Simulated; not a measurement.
# NaWO3: the cost of one run

Program: an electronic-structure code. Level of theory: DFT PBE, scalar-relativistic, plane waves, PAW. These are calculated values, not measurements.

3 further runs of the same task are left out: 1 that didn't finish, 2 set aside as unsound or not needed. Runs told in other sessions of the task aren't counted.

### Step 1. The system as given

Symmetry: Pm-3m, No. 221, cubic system. Conventional cell: a = 3.970 Å, b = 3.970 Å, c = 3.970 Å, α = 90.00°, β = 90.00°, γ = 90.00°. Na (site symmetry m-3m) is surrounded by 12 O at 2.81 Å. W (site symmetry m-3m) has 6 O at 1.98 Å in its first shell of neighbours. Around O (site symmetry 4/mmm) lie 2 W at 1.98 Å and 4 Na at 2.81 Å.

Coordinates:

```
CELL_PARAMETERS angstrom
3.96959 0.00000 0.00000
0.00000 3.96959 0.00000
0.00000 0.00000 3.96959
ATOMIC_POSITIONS crystal
Na 0.50000 0.50000 0.50000
W 0.00000 0.00000 0.00000
O 0.50000 0.00000 0.00000
O 0.00000 0.50000 0.00000
O 0.00000 0.00000 0.50000
```

(A quick probe on a coarse mesh, which set the mesh and smearing, is not shown.)

### Step 3. Rough relaxation on the coarse mesh

Contents of input.yaml:

```yaml
crystal:
  lattice:
    - [3.969588, 0.0, 0.0]
    - [0.0, 3.969588, 0.0]
    - [0.0, 0.0, 3.969588]
  atoms:
    - { symbol: Na, position: [0.5, 0.5, 0.5] }
    - { symbol: W, position: [0.0, 0.0, 0.0], spin: 0.29 }
    - { symbol: O, position: [0.5, 0.0, 0.0] }
    - { symbol: O, position: [0.0, 0.5, 0.0] }
    - { symbol: O, position: [0.0, 0.0, 0.5] }
basis:
  ecutwfc: 420
kpoints:
  mp_grid: { grid: [4, 4, 4] }
hamiltonian:
  xc: pbe
scf:
  occupations: { method: gaussian, width: 0.1 }
  lower_state_search: "off"
output:
  forces: true
  stress: true
  eigenvalues: true
  populations: true
magnetization:
  spin_polarized: true
relax:
  adjacent_minimum: "off"
  f_tol: 0.04
  max_steps: 70
  cell: { stress_tol: 0.4 }
```

Command:

```console
$ dft run input.yaml --threads 1 --pin off --max-ram 2560MiB --backend cpu --events-out ev --progress --plain --runs-dir out
```

What time and memory should one allow on 1 thread of Arm Neoverse V2, shared host?

About 10 s, with a peak of 0.31 GiB.
